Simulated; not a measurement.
# Tl2Pd: a trial structure relaxed, part 2 of 2

Where does Tl2Pd go from the start given, ThCu2 type (P6/mmm, No. 191)?

DFT PBE, scalar-relativistic, plane waves, PAW. The steps go on from the part before.

## (4) Relaxing cell and atoms

Contents of input.yaml:

```yaml
crystal:
  lattice:
    - [5.2376327008, 0.0, 0.0]
    - [-2.6188163504, 4.5359229746, 0.0]
    - [0.0, 0.0, 3.033409698]
  atoms:
    - { symbol: Tl, position: [0.3333333333, 0.6666666667, 0.5] }
    - { symbol: Tl, position: [0.6666666667, 0.3333333333, 0.5] }
    - { symbol: Pd, position: [0.0, 0.0, 0.0] }
basis:
  ecutwfc: 420
kpoints:
  mp_grid: { grid: [12, 12, 16] }
hamiltonian:
  xc: pbe
scf:
  occupations: { method: gaussian, width: 0.1 }
output:
  forces: true
  stress: true
  eigenvalues: true
relax:
  adjacent_minimum: "off"
  f_tol: 0.01
  max_steps: 80
  cell: { stress_tol: 0.05 }
```

Launch:

```
$ dft run input.yaml --threads 1 --pin off --max-ram 2560MiB --backend cpu --events-out ev --progress --plain --runs-dir out
```

Log (excerpt; [...] marks lines left out):

```text
Warning: RAYON_NUM_THREADS=1 ignored (pool sized by the plan → 1); use --threads N
[...]
Pseudopotentials: kind: paw
Pseudopotential: Tl, paw, valence charge 13, recommended cutoff 420 eV (normal), Tl.paw
Pseudopotential: Pd, paw, valence charge 18, recommended cutoff 420 eV (normal), Pd.paw
Functional definition: PBE
[...]
Crystal: 3 atoms, lattice volume = 72.066 Å³
Basis set: ecut = 420 eV, 1409 PW (Γ), exchange–correlation on 72×72×48 points (8 copies of the dense FFT grid, shifted against one another)
Bands: 27, of which v1, the nominal top of the filled ones, is band 22 counted from 1 (21 counted from 0)
Symmetry: 24 space group operations
Space group: P6/mmm (ITA 191), of the structure as read, at distance tolerance 4.2e-5 Å
k-points: 171 of 2304
[...]
SCF iter   1: F=—  HF=-29860.564896 eV  |F-HF|=—  |Δ(HF+E_count)|=         —  Δρ=1.98e-3  dr2=1.81e-3  ethr=1.77e-3  ⟨swp⟩=6.0  Hψ=18131  notcnv=0
[...]
  atom   2  Tl    -0.00000000     0.00000000     0.00000000
  atom   3  Pd     0.00000000     0.00000000     0.00000000
[...]
--- Stress (GPa, compression-positive) ---
       -0.033410      -0.000000       0.000000
       -0.000000      -0.033410       0.000000
        0.000000       0.000000       0.012554
  P = ⅓ Tr σ = -0.0181 GPa (-0.181 kbar)
--- Band table (eV; the first three rows and the last of 171) ---
[... band rows left out ...]
[...]
--- Relaxed structure (3 steps of the walk, 3 accepted, 1 SCFs on fresh bases) ---
  F+E_penalty+E_count = -29860.57162357 eV   max|allowed force component| = 1.388e-17 eV/Å   (the final SCF, on the basis selected at the relaxed cell)
  cell:  # Å, volume = 72.5935 Å³
    - [5.2177851865679745, 1.1614972785120097e-34, 0.0]
    - [-2.6088925932839873, 4.518734523057992, 0.0]
    - [0.0, 0.0, 3.078895695932896]
  atoms:
    - { symbol: Tl, position: [0.33333333333333326, 0.6666666666666665, 0.5] }
    - { symbol: Tl, position: [0.6666666666666666, 0.33333333333333326, 0.5] }
    - { symbol: Pd, position: [-6.79986835406183e-36, -2.8748615746266184e-36, 0.0] }
```

Run time: 34 s. Hardware: 1 thread of Intel Xeon 6975P-C (Granite Rapids), shared host; peak memory 0.6 GiB.

The steps of the relaxation:

```csv
step,energy from step 1 (eV/cell),largest force component (eV/Å),pressure (GPa),volume (Å³)
1,0.0000,0.0000,0.39,72.07
2,-0.0037,0.0000,-0.09,72.72
3,-0.0041,0.0000,-0.02,72.59
4,-0.0042,0.0000,-0.02,72.59
```

Step 1 is the start. Step 4 repeats the geometry before it on a plane-wave basis chosen anew for that cell, so its energy need not be comparable with the rows above.

|  | before | after | change |
| --- | --- | --- | --- |
| a (Å) | 5.238 | 5.218 | -0.4 % |
| b (Å) | 5.238 | 5.218 | -0.4 % |
| c (Å) | 3.033 | 3.079 | +1.5 % |
| volume (Å³/atom) | 24.02 | 24.20 | +0.7 % |
| shortest distance (Å) | 3.024 | 3.012 | -0.4 % |
| space group (0.01 Å) | P6/mmm | P6/mmm | same |

Forces and stress were held to the start's 24 operations: a distortion of lower symmetry was not tested.

## (5) Results

The summary covers parts 1 to 2. Changes of volume or cell count from the first structure of part 1.

Formation energies count from the elements, computed with the same settings in runs not shown here.

| quantity | value |
| --- | --- |
| cell | a = 5.218 Å, b = 5.218 Å, c = 3.079 Å, α = 90.00°, β = 90.00°, γ = 120.00° |
| space group | P6/mmm (No. 191) |
| volume | 24.20 Å³/atom |
| gap on the mesh | none (metal) |
| formation energy from the elements | +0.195 eV/atom |

**Reading.** The space group stayed P6/mmm, and from the first guess the volume went from 22.29 to 24.20 Å³/atom. The formation energy of +0.20 eV/atom is positive, so the elements lie lower than this structure; another structure of the compound can lie lower. The runs treat Tl without spin-orbit coupling.
